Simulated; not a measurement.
# MnPt5P (P4/mmm): from the listed cell to zero pressure

Where does the pressure of MnPt5P (P4/mmm) vanish?

Computed with an electronic-structure code (DFT PBE, scalar-relativistic, plane waves, PAW, unless a step's input says otherwise).

**1. The starting structure**

Symmetry: P4/mmm, No. 123, tetragonal system. Conventional cell: a = 3.891 Å, b = 3.891 Å, c = 6.921 Å, α = 90.00°, β = 90.00°, γ = 90.00°. Pt (site symmetry 4/mmm) is surrounded by 4 Mn at 2.75 Å and 8 Pt at 2.80 Å. Pt (site symmetry 2mm) has 2 P at 2.42 Å and 7 Pt at 2.75 to 2.88 Å and 2 Mn at 2.80 Å as nearest neighbours. Mn (site symmetry 4/mmm) is surrounded by 12 Pt at 2.75 to 2.80 Å. P (site symmetry 4/mmm) has 8 Pt at 2.42 Å as nearest neighbours.

Coordinates:

```
CELL_PARAMETERS angstrom
3.89100 0.00000 0.00000
0.00000 3.89100 0.00000
0.00000 0.00000 6.92100
ATOMIC_POSITIONS crystal
Pt 0.00000 0.00000 0.00000
Pt 0.00000 0.50000 0.29160
Pt 0.00000 0.50000 0.70840
Pt 0.50000 0.00000 0.29160
Pt 0.50000 0.00000 0.70840
Mn 0.50000 0.50000 0.00000
P 0.00000 0.00000 0.50000
```

The moments start at Mn 3.50 μB.

**2. First run, at the start cell**

input.yaml reads:

```yaml
crystal:
  lattice:
    - [3.891, 0.0, 0.0]
    - [0.0, 3.891, 0.0]
    - [0.0, 0.0, 6.921]
  atoms:
    - { symbol: Pt, position: [0.0, 0.0, 0.0] }
    - { symbol: Pt, position: [0.0, 0.5, 0.2916] }
    - { symbol: Pt, position: [0.0, 0.5, 0.7084] }
    - { symbol: Pt, position: [0.5, 0.0, 0.2916] }
    - { symbol: Pt, position: [0.5, 0.0, 0.7084] }
    - { symbol: Mn, position: [0.5, 0.5, 0.0], spin: 3.5 }
    - { symbol: P, position: [0.0, 0.0, 0.5] }
basis:
  ecutwfc: 420
  ecutrho_ratio: 4
kpoints:
  mp_grid: { grid: [10, 10, 6] }
hamiltonian:
  xc: pbe
scf:
  occupations: { method: gaussian, width: 0.05 }
output:
  forces: true
  stress: true
  eigenvalues: true
  populations: true
magnetization:
  spin_polarized: true
relax:
  f_tol: 0.01
  max_steps: 60
  cell: { stress_tol: 0.04 }
```

Launch:

```
dft run input.yaml --threads 8 --pin off --max-ram 22528MiB --backend cpu --events-out ev --progress --plain --runs-dir out
```

Log:

```text
Warning: RAYON_NUM_THREADS=8 ignored (pool sized by the plan → 8); use --threads N
Engine: dft, x86_64-unknown-linux-gnu
Pseudopotentials: kind: paw
Pseudopotential: Pt, paw, valence charge 18, recommended cutoff 420 eV (normal), Pt.paw
Pseudopotential: Mn, paw, valence charge 15, recommended cutoff 420 eV (normal), Mn.paw
Pseudopotential: P, paw, valence charge 5, recommended cutoff 420 eV (normal), P.paw
Functional definition: PBE
  parameter kappa = 0.804
  parameter beta = 0.06672455060314922
  exchange = pbe_x(kappa = kappa, mu = beta*pi^2/3)
  correlation = pbe_c(beta = beta)
Crystal: 7 atoms, lattice volume = 104.783 Å³
Basis set: ecut = 420 eV, 2095 PW (Γ), exchange–correlation on 54×54×96 points (8 copies of the dense FFT grid, shifted against one another)
Bands: 69, of which v1, the nominal top of the filled ones, is band 55 counted from 1 (54 counted from 0)
Symmetry: 16 space group operations
Space group: P4/mmm (ITA 123), of the structure as read, at distance tolerance 4.7e-5 Å
Magnetic group: BNS 123.339 (UNI 999), of the structure as read, at distance tolerance 4.7e-5 Å
k-points: 84 of 600
Non-local potential: Pt, projectors of the file, l = 0: 3, l = 1: 2, l = 2: 2, l = 3: 1
Non-local potential: Mn, projectors of the file, l = 0: 3, l = 1: 2, l = 2: 3, l = 3: 1
Non-local potential: P, projectors of the file, l = 0: 2, l = 1: 2, l = 2: 2
PAW form: soft (Blöchl's): semilocal exchange-correlation on the pseudo side does not see the compensation charge
PAW one-centre angular grid: Pt, 590 points (default); XC on 64 Gauss nodes
PAW one-centre angular grid: Mn, 590 points (default); XC on 64 Gauss nodes
PAW one-centre angular grid: P, 110 points (default); XC on 64 Gauss nodes
Initial density: superposition of atomic densities (chi_scale 0.1, normalization cell, long waves kept (reshape's long-wave potential 0.16 eV rms))
Starting moments: Σ|m| = 3.5 μB on 1 of 7 sites
Initial wavefunctions: pseudopotential atomic-orbital guess
Functional: x = pbe(κ = 0.804, μ = 0.2195149727645171), c = pbe(β = 0.06672455060314922)
SCF iter   1: F=—  HF=-67277.129526 eV  |F-HF|=—  |Δ(HF+E_count)|=         —  Δρ=9.17e-2 (↑9.17e-2 ↓8.68e-2)  dr2=6.02e1  dr2_m=2.62e-1  M=4.283 μB ∫|m|=4.312 μB  β_m=0.30  ethr=3.10e-3  ⟨swp⟩=6.0  Hψ=41881  notcnv=0  defer=16
Mixer restart at iter 1: flushing history
preconditioner: auto → Kerker (q_TF=auto, 2.750 Å⁻¹)  [metal: Δε(μ)=0.003 eV  Ē_g=8.327 eV  σ=0.050 eV  W_gap=0.03  n_scr=38 (ndim 8)  ℏωp=28.6 eV  f_vac=0.002  D(μ)=4.97/eV (n_scr^D=46)]
spin=Collinear: Kerker preconditioning applied to the charge; magnetization (m = ρ↑ − ρ↓) channel mixes plain (no charge-response kernel on spin).
SCF iter   2: F=—  HF=-67274.906446 eV  |F-HF|=—  |Δ(HF+E_count)|=    2.22e0  Δρ=4.37e-2 (↑4.20e-2 ↓4.37e-2)  dr2=1.94e1  dr2_m=1.31e-1  M=4.412 μB ∫|m|=4.483 μB  β_m=0.42  ethr=3.10e-3  ⟨swp⟩=2.9  Hψ=23061  notcnv=0  defer=1117
SCF iter   3: F=—  HF=-67272.815338 eV  |F-HF|=—  |Δ(HF+E_count)|=    2.09e0  Δρ=1.65e-2 (↑1.65e-2 ↓1.53e-2)  dr2=4.05e0  dr2_m=5.66e-2  M=4.509 μB ∫|m|=4.642 μB  β_m=0.52  ethr=3.10e-3  ⟨swp⟩=2.2  Hψ=18849  notcnv=0  defer=1105
SCF iter   4: F=—  HF=-67272.241129 eV  |F-HF|=—  |Δ(HF+E_count)|=   5.74e-1  Δρ=1.22e-2 (↑7.64e-3 ↓1.22e-2)  dr2=6.62e-1  dr2_m=1.56e-2  M=4.496 μB ∫|m|=4.704 μB  β_m=0.67  ethr=3.10e-3  ⟨swp⟩=2.2  Hψ=14344  notcnv=0  defer=1089
SCF iter   5: F=—  HF=-67272.399678 eV  |F-HF|=—  |Δ(HF+E_count)|=   1.59e-1  Δρ=7.99e-3 (↑2.57e-3 ↓7.99e-3)  dr2=1.15e-1  dr2_m=1.15e-2  M=4.483 μB ∫|m|=4.722 μB  β_m=0.83  ethr=6.02e-4  ⟨swp⟩=2.3  Hψ=17673  notcnv=0  defer=1083
SCF iter   6: F=—  HF=-67272.433447 eV  |F-HF|=—  |Δ(HF+E_count)|=         —  Δρ=3.97e-3 (↑3.97e-3 ↓3.38e-3)  dr2=2.50e-2  dr2_m=9.87e-3  M=4.522 μB ∫|m|=4.758 μB  β_m=0.83  ethr=1.04e-4  ⟨swp⟩=2.1  Hψ=18359  notcnv=0  defer=1079
Mixer restart at iter 6: flushing history
SCF iter   7: F=—  HF=-67272.431132 eV  |F-HF|=—  |Δ(HF+E_count)|=   2.32e-3  Δρ=1.42e-3 (↑1.42e-3 ↓1.23e-3)  dr2=7.72e-3  dr2_m=3.39e-4  M=4.525 μB ∫|m|=4.760 μB  β_m=0.83  ethr=2.27e-5  ⟨swp⟩=2.0  Hψ=18408  notcnv=0  defer=1079
SCF iter   8: F=—  HF=-67272.430698 eV  |F-HF|=—  |Δ(HF+E_count)|=   4.33e-4  Δρ=6.80e-4 (↑6.80e-4 ↓5.47e-4)  dr2=3.29e-3  dr2_m=5.52e-5  M=4.526 μB ∫|m|=4.761 μB  β_m=0.81  ethr=7.02e-6  ⟨swp⟩=2.0  Hψ=18444  notcnv=0  defer=1079
SCF iter   9: F=—  HF=-67272.430525 eV  |F-HF|=—  |Δ(HF+E_count)|=   1.73e-4  Δρ=1.85e-4 (↑1.85e-4 ↓1.85e-4)  dr2=5.67e-4  dr2_m=4.65e-7  M=4.526 μB ∫|m|=4.761 μB  β_m=0.90  ethr=2.99e-6  ⟨swp⟩=1.0  Hψ=11625  notcnv=0  defer=1079
SCF iter  10: F=—  HF=-67272.430508 eV  |F-HF|=—  |Δ(HF+E_count)|=   1.72e-5  Δρ=8.10e-5 (↑7.85e-5 ↓8.10e-5)  dr2=7.33e-5  dr2_m=1.40e-6  M=4.526 μB ∫|m|=4.761 μB  β_m=0.95  ethr=5.16e-7  ⟨swp⟩=1.2  Hψ=11726  notcnv=0  defer=1079
SCF iter  11: F=—  HF=-67272.430502 eV  |F-HF|=—  |Δ(HF+E_count)|=   5.75e-6  Δρ=7.86e-5 (↑7.86e-5 ↓4.58e-5)  dr2=1.57e-5  dr2_m=4.60e-7  M=4.525 μB ∫|m|=4.760 μB  β_m=0.86  ethr=6.66e-8  ⟨swp⟩=2.1  Hψ=16102  notcnv=0  defer=1079
SCF iter  12: F=—  HF=-67272.430500 eV  |F-HF|=—  |Δ(HF+E_count)|=   1.58e-6  Δρ=6.37e-5 (↑6.37e-5 ↓1.99e-5)  dr2=4.60e-6  dr2_m=5.40e-7  M=4.526 μB ∫|m|=4.761 μB  β_m=0.71  ethr=1.43e-8  ⟨swp⟩=2.0  Hψ=19827  notcnv=0  defer=1079
SCF iter  13: F=—  HF=-67272.430500 eV  |F-HF|=—  |Δ(HF+E_count)|=   1.35e-8  Δρ=1.58e-5 (↑1.58e-5 ↓8.84e-6)  dr2=5.07e-7  dr2_m=1.96e-8  M=4.526 μB ∫|m|=4.761 μB  β_m=0.85  ethr=4.18e-9  ⟨swp⟩=2.0  Hψ=16016  notcnv=0  defer=1079
SCF iter  14: F=—  HF=-67272.430501 eV  |F-HF|=—  |Δ(HF+E_count)|=   1.04e-7  Δρ=4.87e-6 (↑4.87e-6 ↓2.41e-6)  dr2=5.84e-8  dr2_m=2.44e-9  M=4.526 μB ∫|m|=4.761 μB  β_m=0.93  ethr=4.60e-10  ⟨swp⟩=1.8  Hψ=15282  notcnv=0  defer=1079
SCF iter  15: F=-67272.430501 eV  HF=-67272.430501 eV  |F-HF|=4.16e-9  |Δ(HF+E_count)|=   4.47e-9  Δρ=1.22e-6 (↑9.25e-7 ↓1.22e-6)  dr2=5.89e-9  dr2_m=7.65e-11  M=4.526 μB ∫|m|=4.761 μB  ethr=5.31e-11  ⟨swp⟩=9.6  Hψ=51789  notcnv=0
SCF 1 converged in 15 iterations: F = -67272.430501 eV  dr2 = 5.89e-9
relax step   1: F+E_penalty+E_count = -67272.43050052 eV  Δ(F+E_penalty+E_count) = +0.000e0 eV  max|allowed force component| = 1.766e-1 eV/Å  Δτ_max = 0.0000 Å  P = +6.630 GPa  Ω = 104.783 Å³  (15 SCF iters, dr2 threshold 1.00e-7 eV, accepted)
[... 24 lines left out ...]
relax step   2: F+E_penalty+E_count = -67272.44911935 eV  Δ(F+E_penalty+E_count) = -1.862e-2 eV  max|allowed force component| = 2.368e-1 eV/Å  Δτ_max = 0.0084 Å  P = -4.419 GPa  Ω = 110.345 Å³  energy of the carried Pulay correction = -2.565e-3 eV  (13 SCF iters, dr2 threshold 7.00e-7 eV, accepted)
[... 15 lines left out ...]
relax step   3: F+E_penalty+E_count = -67272.49511324 eV  Δ(F+E_penalty+E_count) = -4.599e-2 eV  max|allowed force component| = 7.508e-2 eV/Å  Δτ_max = 0.0146 Å  P = -0.237 GPa  Ω = 107.975 Å³  energy of the carried Pulay correction = -1.488e-3 eV  (9 SCF iters, dr2 threshold 7.00e-7 eV, accepted)
[... 14 lines left out ...]
relax step   4: F+E_penalty+E_count = -67272.49615525 eV  Δ(F+E_penalty+E_count) = -1.042e-3 eV  max|allowed force component| = 1.485e-2 eV/Å  Δτ_max = 0.0048 Å  P = +0.098 GPa  Ω = 107.794 Å³  energy of the carried Pulay correction = -1.405e-3 eV  (9 SCF iters, dr2 threshold 3.52e-7 eV, accepted)
[... 12 lines left out ...]
relax step   5: F+E_penalty+E_count = -67272.49618881 eV  Δ(F+E_penalty+E_count) = -3.356e-5 eV  max|allowed force component| = 9.916e-4 eV/Å  Δτ_max = 0.0011 Å  P = +0.016 GPa  Ω = 107.834 Å³  energy of the carried Pulay correction = -1.424e-3 eV  (7 SCF iters, dr2 threshold 3.02e-8 eV, accepted)
[... 15 lines left out ...]
relax step   6: F+E_penalty+E_count = -67272.49753718 eV  Δ(F+E_penalty+E_count) = -1.348e-3 eV  max|allowed force component| = 9.234e-4 eV/Å  Δτ_max = 0.0000 Å  P = +0.007 GPa  Ω = 107.834 Å³  stress off target by 1.30e-2 GPa  SCF on the basis re-selected at this cell (its energy is not comparable with the rows above)  (10 SCF iters)
basis re-selected at this cell: Δ(F+E_penalty+E_count) = -1.348e-3 eV, ΔP = -0.009 GPa vs the last step (what re-selecting the basis moved, of the pressure what is left beyond the Pulay correction that the steps carried, after the strain that the cell walked since its last selection, with what the two solves' SCF thresholds leave and, on support functions, any second-order correction that the steps lacked; it is no measure of the basis error at this ecutwfc). This SCF's stress stands 1.30e-2 GPa from its target on what of the cell is left free (relax.cell.stress_tol is 4.00e-2 GPa) and its largest allowed force component is 9.23e-4 eV/Å (relax.f_tol is 1.00e-2 eV/Å): within both
SCF converged after 10 iterations
Magnetization: 4.5470 μB (57.2735 up, 52.7265 down)
Absolute magnetization: 4.7962 μB (∫|ρ↑−ρ↓|, with the PAW one-centre terms)
Spin contamination: 0.1838 ħ² per cell (⟨S²⟩ above its minimum at these occupations)
Per-site moments (μB) at R_I (Å): [(0.17946128708901626, 1.1482006845219195), (0.09019888969466815, 1.0114983379450369), (0.09019888969466802, 1.011498337945037), (0.090198889694668, 1.0114983379450369), (0.09019888969466815, 1.011498337945037), (3.9615569744521903, 1.1482006845219195), (-0.008243933162808971, 1.0114983379450369)]
Free energy (F): -67272.497537 eV
Harris-Foulkes:  -67272.497537 eV  (|F-HF|=0.00e0)
Internal energy: -67272.493486 eV  (E = F + TS)
E sigma→0 (E₀):  -67272.495511 eV
Entropy (-TS):   -0.004052 eV (-0.579 meV/atom)
Fermi energy:    19.670936 eV
--- Per-component energies (eV) ---
  E_band       = -1078.957596
  E_kinetic    = 3566.011882
  E_local      = -10690.227758  (includes V_loc(G=0)·N_el)
  E_nonlocal   = 1278.435693
  E_hartree    = 4122.549886
  E_xc         = -1485.689060
  E_vxc        = -1722.656320  (∫ρ·V_xc dr)
  E_paw        = -49143.875470  (= ΣΔE_a)
  E_vpaw       = -1755.621839  (= ΣTr[D̂ρ^β])
  E_aug_tail   = 0.001036  (compensation charges beyond the density's cutoff)
  E_ewald      = -14919.699694
  E_smearing   = -0.004052  (= −TS)
  E_closure    = 0.000000  (closes the sum)
  Σ components = -67272.497537   (vs F -67272.497537, Δ=0.00e0)
--- Forces (eV/Å), atoms counted from 1 ---
  atom   1  Pt     0.00000000     0.00000000     0.00000000
  atom   2  Pt    -0.00000000     0.00000000    -0.00092340
  atom   3  Pt     0.00000000     0.00000000     0.00092340
  atom   4  Pt    -0.00000000     0.00000000    -0.00092340
  atom   5  Pt     0.00000000     0.00000000     0.00092340
  atom   6  Mn    -0.00000000    -0.00000000    -0.00000000
  atom   7  P     -0.00000000     0.00000000     0.00000000
  max |Σ_I F_I| component: 2.78e-17 eV/Å
--- Stress (GPa, compression-positive) ---
        0.013026      -0.000000      -0.000000
       -0.000000       0.013026       0.000000
       -0.000000       0.000000      -0.003830
  P = ⅓ Tr σ = 0.0074 GPa (0.074 kbar)
--- Band table (eV; the first three rows and the last of 168) ---
  k-point 0 ↑: bands = ["-78.8209", "-78.8181", "-78.7995", "-78.7969", "-78.4207", "-61.4017", "-33.2707", "-33.2707", "-33.2561", "-33.2561", "-33.0901", "-33.0439", "-33.0411", "-32.9704", "-32.8880", "-32.8880", "-32.8816", "-32.8816", "-32.6800", "-32.6475", "-32.6475", "-30.1397", "-30.1376", "-30.1376", "6.2502", "10.8722", "12.0779", "13.1417", "13.1417", "13.6841", "13.7686", "13.8748", "13.9227", "14.0991", "14.3278", "14.4519", "14.4519", "15.9158", "16.9499", "16.9499", "17.0064", "17.0064", "17.1049", "17.1363", "17.6632", "18.2211", "18.2680", "18.2680", "18.3617", "18.5641", "18.7150", "18.9358", "19.0748", "19.0748", "19.4398", "19.4398", "19.4771", "20.0082", "20.0473", "21.7238", "22.7463", "24.4031", "25.5130", "25.5130", "25.9623", "25.9623", "27.4276", "27.5793", "28.9326"]
[... 3 lines left out ...]
--- Relaxed structure (5 steps of the walk, 5 accepted, 1 SCFs on fresh bases) ---
  F+E_penalty+E_count = -67272.49753718 eV   max|allowed force component| = 9.234e-4 eV/Å   (the final SCF, on the basis selected at the relaxed cell)
  cell:  # Å, volume = 107.8343 Å³
    - [3.936487225156291, 1.271631467948714e-33, 0.0]
    - [1.271631467948714e-33, 3.936487225156291, 0.0]
    - [0.0, 0.0, 6.958876868567884]
  atoms:
    - { symbol: Pt, position: [-3.3835869260369104e-35, 7.084816706354836e-36, 4.4758279046607814e-21] }
    - { symbol: Pt, position: [-1.8754738961461754e-35, 0.49999999999999994, 0.2898372910797523] }
    - { symbol: Pt, position: [-3.673608662554361e-36, 0.49999999999999994, 0.7101627089202478] }
    - { symbol: Pt, position: [0.49999999999999994, 8.010124151434273e-37, 0.2898372910797523] }
    - { symbol: Pt, position: [0.49999999999999994, 1.7677515368682424e-36, 0.7101627089202478] }
    - { symbol: Mn, position: [0.49999999999999994, 0.49999999999999994, 4.4758279046607814e-21] }
    - { symbol: P, position: [7.965930363012612e-35, -1.205661790379683e-35, 0.5] }
--- Löwdin populations: 7 sites ---
  site symbol       q [e]    m [muB]
     0     Pt     18.0334     0.1808
     1     Pt     17.8804     0.0793
     2     Pt     17.8804     0.0793
     3     Pt     17.8804     0.0793
     4     Pt     17.8804     0.0793
     5     Mn     14.3695     4.1051
     6      P      5.0471    -0.0273
  spilling = 0.009348 (of n_electrons = 110.000000)
```

It took 5.4 min on 8 threads of Intel Xeon at 2.50GHz (Skylake/Cascade Lake), shared host; peak memory 1.3 GiB.

Step by step:

```
step  energy from step 1 (meV/atom)  largest force component (eV/Å)  pressure (GPa)  volume (Å³/atom)
   1                            0.0                           0.177            6.63            14.969
   2                           -2.7                           0.237           -4.42            15.764
   3                           -9.2                           0.075           -0.24            15.425
   4                           -9.4                           0.015            0.10            15.399
   5                           -9.4                           0.001            0.02            15.405
   6                           -9.6                           0.001            0.01            15.405
```

Step 1 is the start. Step 6 repeats the geometry before it on a plane-wave basis chosen anew for the final cell, which shifts the energy by -0.2 meV/atom.

Result: volume 15.405 Å³/atom, pressure 0.01 GPa, a metal on this mesh, moments in the atoms' spheres Pt 0.18, 0.09; Mn 3.96 μB.

**3. Summary of results**

```
              quantity                                                                      value
                volume                                                             15.405 Å³/atom
              pressure                                                                   0.01 GPa
     conventional cell  a = 3.936 Å, b = 3.936 Å, c = 6.959 Å, α = 90.00°, β = 90.00°, γ = 90.00°
       gap on the mesh                                                               none (metal)
moments in the spheres                                                  Pt 0.18, 0.09; Mn 3.96 μB
```

The volume went from 14.97 to 15.40 Å³/atom (+2.9 %), where 0.01 GPa is left. Only the order of the starting moments is followed; others weren't tried in this session. Spin–orbit coupling is left out, though the cell holds Pt; in elements this heavy it can shift levels and gaps by tenths of an eV.
